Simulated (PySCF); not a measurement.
# PBE0/cc-pVDZ run of GaPH3Cl3 (SMILES [PH3+][Ga-]([Cl])([Cl])[Cl])

What is the energy change on altering one bond length of GaPH3Cl3 at PBE0/cc-pVDZ? 

The calculation is run with PySCF 2.14.0.

2 further runs of the same task are left out: 2 set aside as unsound or not needed.

## Step 1: The structure to begin with

GaPH3Cl3 has 8 atoms, charge 0, and is taken as a singlet. SMILES: `[PH3+][Ga-]([Cl])([Cl])[Cl]`. The shape is that of a PBE0-D4/def2-TZVP optimisation.

Bond lengths: P1–Ga2 2.487 Å, Ga2–Cl3 2.153 Å, Ga2–Cl4 2.153 Å, Ga2–Cl5 2.153 Å, P1–H6 1.407 Å, P1–H7 1.407 Å, P1–H8 1.407 Å. Some angles: P1–Ga2–Cl3 100.2°, P1–Ga2–Cl4 100.2°, P1–Ga2–Cl5 100.2°, Cl3–Ga2–Cl4 117.0°, Cl3–Ga2–Cl5 116.9°, Cl4–Ga2–Cl5 116.9°, Ga2–P1–H6 117.3°, Ga2–P1–H7 117.1°, Ga2–P1–H8 117.1°, H6–P1–H7 100.8°.

## Step 2: A single-point energy at PBE0/cc-pVDZ

Input file run.py:

```python
# [PH3+][Ga-]([Cl])([Cl])[Cl]
from pyscf import gto, dft

molecule = gto.Mole()
molecule.atom = [
    ('P', (-1.022900, -0.126700, 0.469800)),
    ('Ga', (1.222800, 0.133700, -0.565700)),
    ('Cl', (2.062900, -1.803600, -0.144000)),
    ('Cl', (0.659500, 0.530100, -2.605600)),
    ('Cl', (1.978300, 1.794200, 0.577800)),
    ('H', (-1.882300, 0.986400, 0.432900)),
    ('H', (-1.065100, -0.446800, 1.839000)),
    ('H', (-1.861100, -1.124400, -0.060100)),
]
molecule.verbose = 3
molecule.basis = 'cc-pvdz'
molecule.spin = 0
molecule.charge = 0
molecule.max_memory = 1860
molecule.build()

mf = dft.RKS(molecule, xc='pbe0')
mf.conv_tol = 1e-10
mf.grids.level = 5
mf.kernel()
if not mf.converged:
    mf = mf.newton().run(mf.mo_coeff, mf.mo_occ)

e_final = mf.e_tot
print('E(%s) = %.9f' % ('PBE0', e_final))
```

Started as:

```
$ OMP_NUM_THREADS=1 python run.py
```

Log:

```text
converged SCF energy = -3647.92763876753
E(PBE0) = -3647.927638768
```

Run time: 30 s. Hardware: 1 thread of Intel Xeon Platinum 8375C at 2.90GHz (Ice Lake), shared host; peak memory 0.66 GiB.

## Step 3: The distorted shape

Input file calc.py:

```python
from pyscf import gto, dft

system = gto.M(
    atom=[
    ('P', (-0.765058, -0.460659, 0.480871)),
    ('Ga', (1.480642, -0.200259, -0.554629)),
    ('Cl', (2.320742, -2.137559, -0.132929)),
    ('Cl', (0.917342, 0.196141, -2.594529)),
    ('Cl', (2.236142, 1.460241, 0.588871)),
    ('H', (-1.882300, 0.986400, 0.432900)),
    ('H', (-0.807258, -0.780759, 1.850071)),
    ('H', (-1.603258, -1.458359, -0.049029)),
],
    basis='cc-pvdz',
    spin=0,
    charge=0,
    verbose=3,
    max_memory=1860,
)

mf = dft.RKS(system)
mf.xc = 'pbe0'
mf.conv_tol = 1e-10
mf.grids.level = 5
mf.kernel()
if not mf.converged:
    mf = mf.newton().run(mf.mo_coeff, mf.mo_occ)

e_final = mf.e_tot
print('E(%s) = %.9f' % ('PBE0', e_final))
```

Started as:

```
$ OMP_NUM_THREADS=1 python calc.py
```

Log:

```text
converged SCF energy = -3647.88918725849
E(PBE0) = -3647.889187258
```

Wall time 34 s (1 thread of Intel Xeon Platinum 8375C at 2.90GHz (Ice Lake), shared host); peak memory 0.65 GiB.

## Step 4: Results

At PBE0/cc-pVDZ:

| quantity | value |
| --- | --- |
| first shape: total energy | -3647.92764 Eh |
| first shape: dipole moment | 6.25 D |
| first shape: HOMO energy | -8.54 eV |
| first shape: LUMO energy | -0.75 eV |
| first shape: HOMO–LUMO gap | 7.79 eV |
| distorted shape: total energy | -3647.88919 Eh |
| distorted shape: dipole moment | 6.11 D |
| distorted shape: HOMO energy | -8.56 eV |
| distorted shape: LUMO energy | -2.58 eV |
| distorted shape: HOMO–LUMO gap | 5.98 eV |
| energy change with the P1–H6 bond stretched from 1.407 to 1.829 Å | 1.046 eV |

With the P1–H6 bond stretched from 1.407 to 1.829 Å the energy rises by 1.05 eV (24 kcal/mol). The first shape isn't relaxed at this level, so the change isn't measured from a minimum. Mulliken charges (first shape) run from -0.27 on Cl3 to +0.49 on Ga2.
